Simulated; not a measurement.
# NiPt3: further runs on a relaxed guess

This session takes a relaxed cell of NiPt3 and sets out to see how the gap depends on the functional.

Method: DFT PBE, scalar-relativistic, plane waves, PAW, unless a step names another level.

3 further runs of the same task are left out: 1 that didn't finish, 2 set aside as unsound or not needed.

**1. The structure to begin with**

Symmetry: P4/mmm, No. 123, tetragonal system. The conventional cell has a = 2.767 Å, b = 2.767 Å, c = 7.599 Å, α = 90.00°, β = 90.00°, γ = 90.00°. Around Ni (site symmetry 4/mmm) lie 8 Pt at 2.62 Å and 4 Ni at 2.77 Å. Pt (site symmetry 4mm) has 4 Ni at 2.62 Å and 8 Pt at 2.77 to 2.84 Å as nearest neighbours. Around Pt (site symmetry 4/mmm) lie 12 Pt at 2.77 to 2.84 Å.

As a file:

```
CELL_PARAMETERS angstrom
2.76667 0.00000 0.00000
0.00000 2.76667 0.00000
0.00000 0.00000 7.59940
ATOMIC_POSITIONS crystal
Ni 0.00000 0.00000 0.00000
Pt 0.50000 0.50000 0.22955
Pt 0.00000 0.00000 0.50000
Pt 0.50000 0.50000 0.77045
```

It is the end of an earlier relaxation with the same method, from a generated guess; it is a trial structure. At a tolerance of 0.05 Å it has space group P4/mmm (No. 123); it has 14.54 Å³/atom, an uncorrected energy of -0.05 eV/atom over the elements and, on its mesh, gap none (metal).

**2. The same geometry with r2SCAN**

input.yaml

```yaml
crystal:
  lattice:
    - [2.7666663546, 0.0, 0.0]
    - [0.0, 2.7666663546, 0.0]
    - [0.0, 0.0, 7.5994041472]
  atoms:
    - { symbol: Ni, position: [0.0, 0.0, 0.0], spin: 2.0 }
    - { symbol: Pt, position: [0.5, 0.5, 0.2295475364] }
    - { symbol: Pt, position: [0.0, 0.0, 0.5] }
    - { symbol: Pt, position: [0.5, 0.5, 0.7704524636] }
basis:
  ecutwfc: 500
kpoints:
  mp_grid: { grid: [16, 16, 6] }
  band_path:
    path:
      - [[0.0, 0.0, 0.0], [0.0, 0.5, 0.0], [0.5, 0.5, 0.0], [0.0, 0.0, 0.0], [0.0, 0.0, 0.5], [0.0, 0.5, 0.5], [0.5, 0.5, 0.5], [0.0, 0.0, 0.5]]
      - [[0.0, 0.5, 0.0], [0.0, 0.5, 0.5]]
      - [[0.5, 0.5, 0.0], [0.5, 0.5, 0.5]]
    npoints: 14
hamiltonian:
  xc: r2scan
scf:
  occupations: { method: gaussian, width: 0.1 }
  n_extra_bands: 10
output:
  forces: true
  stress: true
  eigenvalues: true
  populations: true
  dos: { projected: true, de: 0.02, nscf_kmesh: { grid: [20, 20, 8] } }
  bader: true
  write_density: true
  write_potential: true
  elf: true
  volumetric_format: npy
magnetization:
  spin_polarized: true
```

Launch:

```sh
$ dft run input.yaml --threads 1 --pin off --max-ram 2560MiB --backend cpu --events-out ev --progress --plain --runs-dir out
```

What it wrote:

```text
Warning: RAYON_NUM_THREADS=1 ignored (pool sized by the plan → 1); use --threads N
scf.n_extra_bands = 10 over 36 filled bands (N_el = 72.0): the run solves 46 bands
Engine: dft, x86_64-unknown-linux-gnu
Pseudopotentials: kind: paw
Pseudopotential: Ni, paw, valence charge 18, recommended cutoff 500 eV (meta_gga), Ni.paw
Pseudopotential: Pt, paw, valence charge 18, recommended cutoff 500 eV (meta_gga), Pt.paw
Functional definition: r2SCAN
  parameter k0 = 0.174
  parameter k1 = 0.065
  parameter a1 = 4.9479
  exchange = r2scan_x(k0 = k0, k1 = k1, a1 = a1)
  correlation = r2scan_c
Crystal: 4 atoms, lattice volume = 58.169 Å³
Basis set: ecut = 500 eV, 1435 PW (Γ), exchange–correlation on 96×96×240 points (64 copies of the dense FFT grid, shifted against one another)
Bands: 46, of which v1, the nominal top of the filled ones, is band 36 counted from 1 (35 counted from 0)
Symmetry: 16 space group operations
Space group: P4/mmm (ITA 123), of the structure as read, at distance tolerance 3.9e-5 Å
Magnetic group: BNS 123.339 (UNI 999), of the structure as read, at distance tolerance 3.9e-5 Å
k-points: 180 of 1536
Non-local potential: Ni, projectors of the file, l = 0: 3, l = 1: 2, l = 2: 3, l = 3: 1
Non-local potential: Pt, projectors of the file, l = 0: 3, l = 1: 2, l = 2: 2, l = 3: 1
PAW form: soft (Blöchl's): semilocal exchange-correlation on the pseudo side does not see the compensation charge
PAW frozen core: Ni, regenerated for the run's functional (the file was generated under x = pbe(κ = 0.804, μ = 0.2195149727645171), c = pbe(β = 0.06672455060314922))
PAW frozen core: Pt, regenerated for the run's functional (the file was generated under x = pbe(κ = 0.804, μ = 0.2195149727645171), c = pbe(β = 0.06672455060314922))
PAW one-centre angular grid: Ni, 590 points (default); XC on 160 Gauss nodes
PAW one-centre angular grid: Pt, 590 points (default); XC on 160 Gauss nodes
Initial density: superposition of atomic densities (chi_scale 0.1, normalization cell)
Starting moments: Σ|m| = 2 μB on 1 of 4 sites
Initial wavefunctions: pseudopotential atomic-orbital guess
Functional: x = r2scan, c = r2scan; τ floored in thin density (d = 2e-4 eV/Å³)
SCF iter   1: F=—  HF=-43454.976025 eV  |F-HF|=—  |Δ(HF+E_count)|=         —  Δρ=6.31e-2 (↑3.15e-2 ↓6.31e-2)  dr2=5.85e0  dr2_τ=6.02e-2  dr2_m=4.51e-1  M=1.943 μB ∫|m|=2.018 μB  β_m=1.00  ethr=3.10e-3  ⟨swp⟩=5.7  Hψ=56006  notcnv=0  defer=125
Mixer restart at iter 1: flushing history
preconditioner: auto → Kerker (q_TF=auto, 2.827 Å⁻¹)  [metal: Δε(μ)=0.001 eV  Ē_g=10.580 eV  σ=0.100 eV  W_gap=0.01  n_scr=26 (ndim 8)  ℏωp=30.8 eV  f_vac=0.000  D(μ)=5.58/eV (n_scr^D=74)]
spin=Collinear: Kerker preconditioning applied to the charge; magnetization (m = ρ↑ − ρ↓) channel mixes plain (no charge-response kernel on spin).
SCF iter   2: F=—  HF=-43455.088130 eV  |F-HF|=—  |Δ(HF+E_count)|=   1.12e-1  Δρ=3.58e-2 (↑2.25e-2 ↓3.58e-2)  dr2=3.20e0  dr2_τ=1.77e-2  dr2_m=3.17e-2  M=2.055 μB ∫|m|=2.235 μB  β_m=1.00  ethr=3.10e-3  ⟨swp⟩=2.0  Hψ=28282  notcnv=0  defer=1243  κ⁻¹=1.0e0(r=1)
SCF iter   3: F=—  HF=-43455.811379 eV  |F-HF|=—  |Δ(HF+E_count)|=   7.23e-1  Δρ=1.36e-2 (↑1.36e-2 ↓1.28e-2)  dr2=1.06e0  dr2_τ=3.17e-3  dr2_m=9.85e-3  M=2.139 μB ∫|m|=2.439 μB  β_m=1.00  ethr=3.10e-3  ⟨swp⟩=2.8  Hψ=27185  notcnv=0  defer=1245  κ⁻¹=1.3e-1(r=2)
SCF iter   4: F=—  HF=-43456.002910 eV  |F-HF|=—  |Δ(HF+E_count)|=   1.92e-1  Δρ=9.22e-3 (↑8.02e-3 ↓9.22e-3)  dr2=4.09e-1  dr2_τ=1.77e-3  dr2_m=5.69e-3  M=2.125 μB ∫|m|=2.434 μB  β_m=1.00  ethr=1.48e-3  ⟨swp⟩=2.4  Hψ=23605  notcnv=0  defer=1305  κ⁻¹=1.8e-2(r=3)
SCF iter   5: F=—  HF=-43455.953349 eV  |F-HF|=—  |Δ(HF+E_count)|=   4.96e-2  Δρ=6.20e-3 (↑5.27e-3 ↓6.20e-3)  dr2=6.15e-2  dr2_τ=8.19e-4  dr2_m=6.70e-3  M=2.058 μB ∫|m|=2.287 μB  β_m=1.00  ethr=5.69e-4  ⟨swp⟩=2.0  Hψ=32319  notcnv=0  defer=1287  κ⁻¹=6.3e-3(r=4)
SCF iter   6: F=—  HF=-43456.001470 eV  |F-HF|=—  |Δ(HF+E_count)|=         —  Δρ=7.66e-3 (↑1.93e-3 ↓7.66e-3)  dr2=2.73e-2  dr2_τ=2.57e-4  dr2_m=6.48e-3  M=2.056 μB ∫|m|=2.292 μB  β_m=1.00  ethr=8.54e-5  ⟨swp⟩=2.0  Hψ=34029  notcnv=0  defer=1275
Mixer restart at iter 6: flushing history
SCF iter   7: F=—  HF=-43456.011182 eV  |F-HF|=—  |Δ(HF+E_count)|=   9.71e-3  Δρ=4.72e-3 (↑2.35e-3 ↓4.72e-3)  dr2=1.78e-2  dr2_τ=1.29e-4  dr2_m=9.01e-4  M=2.060 μB ∫|m|=2.304 μB  β_m=1.00  ethr=3.79e-5  ⟨swp⟩=2.0  Hψ=22205  notcnv=0  defer=1275  κ⁻¹=1.0e0(r=1)
SCF iter   8: F=—  HF=-43456.023094 eV  |F-HF|=—  |Δ(HF+E_count)|=   1.19e-2  Δρ=2.48e-3 (↑1.82e-3 ↓2.48e-3)  dr2=8.61e-3  dr2_τ=4.32e-5  dr2_m=8.62e-5  M=2.075 μB ∫|m|=2.327 μB  β_m=1.00  ethr=2.48e-5  ⟨swp⟩=2.0  Hψ=26122  notcnv=0  defer=1275  κ⁻¹=9.1e-2(r=2)
SCF iter   9: F=—  HF=-43456.028364 eV  |F-HF|=—  |Δ(HF+E_count)|=   5.27e-3  Δρ=1.26e-3 (↑1.08e-3 ↓1.26e-3)  dr2=4.56e-3  dr2_τ=1.39e-5  dr2_m=2.16e-5  M=2.090 μB ∫|m|=2.346 μB  β_m=1.00  ethr=1.20e-5  ⟨swp⟩=2.0  Hψ=25846  notcnv=0  defer=1275  κ⁻¹=1.9e-2(r=3)
SCF iter  10: F=—  HF=-43456.030329 eV  |F-HF|=—  |Δ(HF+E_count)|=   1.96e-3  Δρ=5.39e-4 (↑4.82e-4 ↓5.39e-4)  dr2=2.57e-4  dr2_τ=4.46e-6  dr2_m=2.76e-5  M=2.098 μB ∫|m|=2.357 μB  β_m=1.00  ethr=6.33e-6  ⟨swp⟩=2.0  Hψ=30688  notcnv=0  defer=1275  κ⁻¹=1.6e-3(r=4)
SCF iter  11: F=—  HF=-43456.030427 eV  |F-HF|=—  |Δ(HF+E_count)|=   9.85e-5  Δρ=2.57e-4 (↑2.40e-4 ↓2.57e-4)  dr2=6.15e-5  dr2_τ=1.03e-6  dr2_m=4.68e-6  M=2.094 μB ∫|m|=2.353 μB  β_m=1.00  ethr=3.57e-7  ⟨swp⟩=2.0  Hψ=30002  notcnv=0  defer=1274  κ⁻¹=8.7e-4(r=5)
SCF iter  12: F=—  HF=-43456.030511 eV  |F-HF|=—  |Δ(HF+E_count)|=   8.39e-5  Δρ=3.89e-4 (↑1.39e-4 ↓3.89e-4)  dr2=1.31e-4  dr2_τ=4.32e-7  dr2_m=1.00e-5  M=2.093 μB ∫|m|=2.353 μB  β_m=1.00  ethr=8.54e-8  ⟨swp⟩=2.0  Hψ=29566  notcnv=0  defer=1274  κ⁻¹=2.6e-4(r=6)
SCF iter  13: F=—  HF=-43456.030523 eV  |F-HF|=—  |Δ(HF+E_count)|=   1.20e-5  Δρ=2.32e-4 (↑9.94e-5 ↓2.32e-4)  dr2=4.97e-5  dr2_τ=2.83e-7  dr2_m=3.87e-6  M=2.093 μB ∫|m|=2.352 μB  β_m=1.00  ethr=8.54e-8  ⟨swp⟩=1.1  Hψ=16762  notcnv=0  defer=1274  κ⁻¹=6.1e-5(r=7)
SCF iter  14: F=—  HF=-43456.030535 eV  |F-HF|=—  |Δ(HF+E_count)|=   1.18e-5  Δρ=8.81e-5 (↑4.83e-5 ↓8.81e-5)  dr2=6.28e-6  dr2_τ=5.92e-8  dr2_m=4.55e-7  M=2.095 μB ∫|m|=2.354 μB  β_m=1.00  ethr=6.91e-8  ⟨swp⟩=1.5  Hψ=20250  notcnv=0  defer=1274  κ⁻¹=2.3e-5(r=8)
SCF iter  15: F=—  HF=-43456.030536 eV  |F-HF|=—  |Δ(HF+E_count)|=   1.34e-6  Δρ=2.46e-5 (↑2.32e-5 ↓2.46e-5)  dr2=4.48e-7  dr2_τ=1.93e-8  dr2_m=4.50e-8  M=2.096 μB ∫|m|=2.355 μB  β_m=1.00  ethr=8.72e-9  ⟨swp⟩=2.0  Hψ=25758  notcnv=0  defer=1274  κ⁻¹=6.2e-6(r=8)
SCF iter  16: F=—  HF=-43456.030537 eV  |F-HF|=—  |Δ(HF+E_count)|=   3.21e-7  Δρ=2.31e-5 (↑1.44e-5 ↓2.31e-5)  dr2=3.55e-7  dr2_τ=1.33e-8  dr2_m=7.88e-8  M=2.095 μB ∫|m|=2.354 μB  β_m=1.00  ethr=6.22e-10  ⟨swp⟩=2.0  Hψ=28927  notcnv=0  defer=1274  κ⁻¹=4.2e-6(r=8)
SCF iter  17: F=—  HF=-43456.030537 eV  |F-HF|=—  |Δ(HF+E_count)|=   3.32e-7  Δρ=1.10e-5 (↑1.04e-5 ↓1.10e-5)  dr2=1.54e-7  dr2_τ=1.62e-9  dr2_m=1.01e-8  M=2.094 μB ∫|m|=2.353 μB  β_m=1.00  ethr=4.93e-10  ⟨swp⟩=2.0  Hψ=29332  notcnv=0  defer=1274  κ⁻¹=9.9e-6(r=8)
SCF iter  18: F=—  HF=-43456.030537 eV  |F-HF|=—  |Δ(HF+E_count)|=   1.15e-7  Δρ=5.61e-6 (↑5.61e-6 ↓4.50e-6)  dr2=1.69e-8  dr2_τ=1.10e-9  dr2_m=6.71e-9  M=2.094 μB ∫|m|=2.353 μB  β_m=1.00  ethr=2.14e-10  ⟨swp⟩=2.0  Hψ=28703  notcnv=0  defer=1274  κ⁻¹=9.0e-6(r=8)
SCF iter  19: F=—  HF=-43456.030537 eV  |F-HF|=—  |Δ(HF+E_count)|=   1.40e-8  Δρ=3.44e-6 (↑2.66e-6 ↓3.44e-6)  dr2=1.44e-8  dr2_τ=2.51e-10  dr2_m=1.50e-9  M=2.094 μB ∫|m|=2.353 μB  β_m=1.00  ethr=2.35e-11  ⟨swp⟩=2.0  Hψ=29522  notcnv=0  defer=1274  κ⁻¹=6.8e-6(r=8)
SCF iter  20: F=-43456.030537 eV  HF=-43456.030537 eV  |F-HF|=1.71e-8  |Δ(HF+E_count)|=   3.65e-9  Δρ=2.91e-6 (↑2.91e-6 ↓2.39e-6)  dr2=1.91e-9  dr2_τ=4.23e-10  dr2_m=3.02e-9  M=2.094 μB ∫|m|=2.354 μB  ethr=2.00e-11  ⟨swp⟩=11.3  Hψ=116261  notcnv=0
SCF 1 converged in 20 iterations: F = -43456.030537 eV  dr2 = 1.91e-9
this state was not tested for a lower state beside it, because the mixer in use, unlike msr1, does not test its closes by its own steps (another_mixer; see scf.mixing.algorithm and scf.lower_state_search)
NSCF: frozen V_eff on 129 k-points
NSCF: frozen V_eff on 330 k-points
SCF converged after 20 iterations
Magnetization: 2.0944 μB (37.0472 up, 34.9528 down)
Absolute magnetization: 2.3545 μB (∫|ρ↑−ρ↓|, with the PAW one-centre terms)
Spin contamination: 0.0644 ħ² per cell (⟨S²⟩ above its minimum at these occupations)
Per-site moments (μB) at R_I (Å): [(1.1259644847025014, 1.0812094930828386), (0.40200109607857465, 1.0812094930828386), (0.26537794414105514, 1.1412498712725), (0.4020010960785748, 1.0812094930828389)]
Free energy (F): -43456.030537 eV
Harris-Foulkes:  -43456.030537 eV  (|F-HF|=1.71e-8)
Internal energy: -43456.016160 eV  (E = F + TS)
E sigma→0 (E₀):  -43456.023349 eV
Entropy (-TS):   -0.014377 eV (-3.594 meV/atom)
Fermi energy:    21.105892 eV
--- Per-component energies (eV) ---
  E_band       = -796.254099
  E_kinetic    = 2192.062610
  E_local      = -8317.252180  (includes V_loc(G=0)·N_el)
  E_nonlocal   = 1248.259084
  E_hartree    = 3295.447705
  E_xc         = -828.270676
  E_vxc        = -1128.105540  (∫ρ·V_xc dr)
  E_paw        = -30084.947017  (= ΣΔE_a)
  E_vpaw       = -1455.312616  (= ΣTr[D̂ρ^β])
  E_aug_tail   = 0.000656  (compensation charges beyond the density's cutoff)
  E_vtau       = 73.195709  (kinetic-family band-sum trace: ∫τ·v_τ [+ j·A + Jᵃ·Aᵃ] dr)
  E_ewald      = -10960.321789
  E_core_change = -0.994552  (= ΣΔE_core)
  E_smearing   = -0.014377  (= −TS)
  E_closure    = 0.000000  (closes the sum)
  Σ components = -43456.030537   (vs F -43456.030537, Δ=0.00e0)
--- Forces (eV/Å), atoms counted from 1 ---
  atom   1  Ni    -0.00000000    -0.00000000     0.00000000
  atom   2  Pt    -0.00000000     0.00000000    -0.09366339
  atom   3  Pt     0.00000000     0.00000000     0.00000000
  atom   4  Pt     0.00000000     0.00000000     0.09366339
  max |Σ_I F_I| component: 1.39e-17 eV/Å
--- Stress (GPa, compression-positive) ---
       -5.240053      -0.000000       0.000000
       -0.000000      -5.240053       0.000000
        0.000000       0.000000      -4.884932
  P = ⅓ Tr σ = -5.1217 GPa (-51.217 kbar)
--- Band table (eV; the first three rows and the last of 360) ---
  k-point 0 ↑: bands = ["-86.9528", "-79.4494", "-79.4487", "-79.1845", "-46.0056", "-45.7577", "-45.7577", "-33.1408", "-33.0870", "-32.9942", "-32.9942", "-32.9859", "-32.9859", "-32.7762", "-32.6973", "-32.6973", "11.2082", "13.6125", "14.0688", "14.7259", "15.2002", "15.5412", "16.3159", "17.4151", "17.4151", "18.2954", "18.3509", "18.3808", "18.6571", "18.6571", "18.6738", "18.8574", "18.8574", "19.4285", "19.9948", "20.1705", "20.8604", "21.0073", "21.0073", "23.9095", "30.8063", "33.0955", "33.0955", "37.5948", "37.8140", "38.3524"]
  k-point 1 ↑: bands = ["-86.9528", "-79.4494", "-79.4487", "-79.1845", "-46.0056", "-45.7577", "-45.7577", "-33.1431", "-33.0842", "-32.9942", "-32.9942", "-32.9859", "-32.9859", "-32.7767", "-32.6973", "-32.6973", "11.3027", "13.2501", "14.1917", "14.7541", "15.2648", "15.4578", "16.3876", "17.4501", "17.4501", "18.2783", "18.3625", "18.3625", "18.4122", "18.6664", "18.6764", "19.1938", "19.1938", "19.4055", "19.9393", "20.2383", "20.8454", "20.9174", "20.9174", "23.3782", "31.4653", "33.2985", "33.2985", "37.1680", "37.2694", "37.2694"]
  k-point 2 ↑: bands = ["-86.9528", "-79.4493", "-79.4488", "-79.1845", "-46.0056", "-45.7578", "-45.7578", "-33.1473", "-33.0790", "-32.9941", "-32.9941", "-32.9860", "-32.9860", "-32.7776", "-32.6973", "-32.6973", "11.5777", "12.6456", "14.2950", "14.8279", "15.2965", "15.3239", "16.5094", "17.5501", "17.5501", "18.0533", "18.0533", "18.2423", "18.5658", "18.6815", "19.1831", "19.5986", "19.6078", "19.6078", "19.8707", "20.3364", "20.6866", "20.6866", "20.8107", "22.2103", "33.0010", "33.8763", "33.8763", "35.9893", "35.9893", "36.8526"]
  k-point 179 ↓: bands = ["-85.0601", "-79.1211", "-79.1210", "-78.9624", "-44.0283", "-44.0148", "-44.0148", "-32.8912", "-32.8912", "-32.8586", "-32.8586", "-32.6825", "-32.6825", "-32.6461", "-32.6383", "-32.5265", "14.7398", "14.9272", "14.9902", "15.2959", "15.2959", "16.4944", "16.4944", "16.8464", "18.8346", "18.8346", "20.1506", "20.3136", "20.3136", "20.3344", "20.5617", "20.7011", "20.8717", "22.0712", "22.0765", "22.1641", "25.9394", "25.9394", "25.9472", "25.9472", "28.9787", "29.5651", "29.6171", "30.4085", "31.1671", "31.8079"]
--- Löwdin populations: 4 sites ---
  site symbol       q [e]    m [muB]
     0     Ni     17.5130     1.0940
     1     Pt     17.9677     0.4133
     2     Pt     17.9347     0.2548
     3     Pt     17.9677     0.4133
  spilling = 0.008567 (of n_electrons = 72.000000)
--- Bader charges: 4 sites ---
  site symbol  charge [e]  shift [e]    m [muB]
     0     Ni      0.5026     0.0062     1.1070
     1     Pt     -0.2291     0.0031     0.3690
     2     Pt     -0.0444     0.0000     0.2496
     3     Pt     -0.2291     0.0031     0.3690
  estimated error of the sums over rays = 5.9e-4 e
```

Run time: 3.1 min. Hardware: 1 thread of AMD EPYC 9R45 (Zen 5), shared host; peak memory 1.3 GiB.

Per atom:

```
atom  moment in the atom's sphere (μB)  Löwdin electrons  Bader charge (e)  Bader volume (Å³)
 Ni1                              1.13             17.51             +0.50                9.8
 Pt2                              0.40             17.97             -0.23               16.3
 Pt3                              0.27             17.93             -0.04               15.8
 Pt4                              0.40             17.97             -0.23               16.3
```

The Löwdin counts miss 0.62 of the 72 electrons, which the atomic orbitals do not span, so they are no charges.

bands.tsv at the labelled points (eV, zero at the Fermi level; the bands nearest the Fermi level):

```tsv
point	band 33 dn	band 34 dn	band 37 up	band 35 dn	band 36 dn	band 37 dn	band 38 up	band 38 dn
Γ	-1.06	-1.06	-0.25	-0.62	-0.41	0.31	-0.10	0.84
X	-0.45	-0.21	-0.12	-0.18	0.41	0.51	-0.09	0.53
M	0.86	0.96	1.95	0.97	1.06	1.86	1.95	1.86
Γ	-1.06	-1.06	-0.25	-0.62	-0.41	0.31	-0.10	0.84
Z	-0.62	-0.22	-0.60	-0.22	-0.06	0.12	-0.60	0.17
R	-0.46	-0.40	-0.24	0.21	0.23	0.25	1.68	1.95
A	-0.23	0.96	4.48	0.97	1.06	4.83	4.48	4.83
Z	-0.62	-0.22	-0.60	-0.22	-0.06	0.12	-0.60	0.17
X	-0.45	-0.21	-0.12	-0.18	0.41	0.51	-0.09	0.53
R	-0.46	-0.40	-0.24	0.21	0.23	0.25	1.68	1.95
M	0.86	0.96	1.95	0.97	1.06	1.86	1.95	1.86
A	-0.23	0.96	4.48	0.97	1.06	4.83	4.48	4.83
```

Counts of states by energy window (eV from the Fermi level), total and by projection:

```csv
from,to,total,Ni 3d,Pt 6s,Pt 5d
-8,-7,0.75,0.01,0.48,0.14
-7,-6,3.05,0.12,0.77,1.97
-6,-5,4.92,0.39,0.34,3.97
-5,-4,5.35,0.78,0.16,4.27
-4,-3,6.70,1.47,0.25,4.75
-3,-2,6.46,2.02,0.18,4.03
-2,-1,6.76,2.46,0.14,3.98
-1,0,5.46,1.43,0.15,3.74
0,1,3.03,0.96,0.20,1.72
1,2,1.08,0.12,0.28,0.41
2,3,1.08,0.07,0.35,0.29
3,4,0.97,0.04,0.30,0.17
4,5,0.83,0.02,0.22,0.09
5,6,0.93,0.02,0.33,0.08
```

Below -8 eV lie 33 or so more states.

Density in a lattice plane of the grid's cell (edges 2.77 and 7.60 Å, at 0.000 of the third edge), which holds Ni and Pt.

Ten even steps from ' ' (0.14 e/Å³) to '@' (60.62 e/Å³):
```
::..          ..
                
                
                
                
                
                
                
....          ..
....          ..
....          ..
                
                
                
                
                
                
                
::..          ..
@@--          --
```
Columns run along the first of these edges and rows up along the second, over one cell in 8 and 20 even steps from the bottom left corner. Atoms in the plane (fractional): Ni at (0.00, 0.00), Pt at (0.00, 0.50).

ELF in the same plane.

Ten even steps from '0' (0.13) to '9' (0.73):
```
63101013
21012101
00122210
00122210
00122210
00122210
22112112
65212125
98522258
89622269
98522258
65212125
22112112
00122210
00122210
00122210
00122210
21012101
63101013
96300036
```
Columns run along the first of these edges and rows up along the second, over one cell in 8 and 20 even steps from the bottom left corner. Atoms in the plane (fractional): Ni at (0.00, 0.00), Pt at (0.00, 0.50).

Both are smooth fields of the valence electrons: close to the nuclei they are not physical.

Spin density (up less down) in a lattice plane of the grid's cell (edges 2.77 and 7.60 Å, at 0.000 of the third edge), which holds Ni and Pt.

Ten even steps from '0' (-0.01 e/Å³) to '9' (4.84 e/Å³):
```
21000001
00000000
00000000
00000000
00000000
00000000
00000000
00000000
00000000
00000000
00000000
00000000
00000000
00000000
00000000
00000000
00000000
00000000
21000001
92000002
```
Columns run along the first of these edges and rows up along the second, over one cell in 8 and 20 even steps from the bottom left corner. Atoms in the plane (fractional): Ni at (0.00, 0.00), Pt at (0.00, 0.50).

**3. A further run, with the input changed**

input.yaml

```yaml
crystal:
  lattice:
    - [2.7666663546, 0.0, 0.0]
    - [0.0, 2.7666663546, 0.0]
    - [0.0, 0.0, 7.5994041472]
  atoms:
    - { symbol: Ni, position: [0.0, 0.0, 0.0], spin: 2.0 }
    - { symbol: Pt, position: [0.5, 0.5, 0.2295475364] }
    - { symbol: Pt, position: [0.0, 0.0, 0.5] }
    - { symbol: Pt, position: [0.5, 0.5, 0.7704524636] }
basis:
  ecutwfc: 500
kpoints:
  mp_grid: { grid: [16, 16, 6] }
hamiltonian:
  xc: r2scan
scf:
  occupations: { method: gaussian, width: 0.1 }
  max_iter: 50
output:
  forces: true
  eigenvalues: true
  stress: true
magnetization:
  spin_polarized: true
  initial_magnetization: 40
```

Launch:

```sh
$ dft run input.yaml --threads 1 --pin off --max-ram 2560MiB --backend cpu --events-out ev --progress --plain --runs-dir out
```

What it wrote, cut to the lines that bear on the results:

```text
Warning: where an SCF of this run starts from atoms to list the orders of its open shells, Pt (sites 1, 2, 3, from 0) starts with 1.00 μB on its 5d shell and 1.00 μB on its 6s shell, in the place of the 12.67 μB that the deck gives it: its open shells can hold no more by Hund's first [...]
Warning: RAYON_NUM_THREADS=1 ignored (pool sized by the plan → 1); use --threads N
[...]
[... 3 set-up lines as earlier in the session ...]
[...]
Free energy (F): -43456.030537 eV
[...]
E sigma→0 (E₀):  -43456.023349 eV
Entropy (-TS):   -0.014377 eV (-3.594 meV/atom)
Fermi energy:    21.105890 eV
[...]
--- Forces (eV/Å), atoms counted from 1 ---
  atom   1  Ni    -0.00000000    -0.00000000     0.00000000
  atom   2  Pt    -0.00000000     0.00000000    -0.09366540
  atom   3  Pt     0.00000000     0.00000000     0.00000000
  atom   4  Pt     0.00000000     0.00000000     0.09366540
[...]
--- Stress (GPa, compression-positive) ---
       -5.240046      -0.000000       0.000000
       -0.000000      -5.240046       0.000000
        0.000000       0.000000      -4.884379
  P = ⅓ Tr σ = -5.1215 GPa (-51.215 kbar)
--- Band table (eV; the first three rows and the last of 360) ---
[...]
```

Wall time 2.8 min (1 thread of AMD EPYC 9R45 (Zen 5), shared host); peak memory 1.4 GiB.

[end of part 1 of 3]
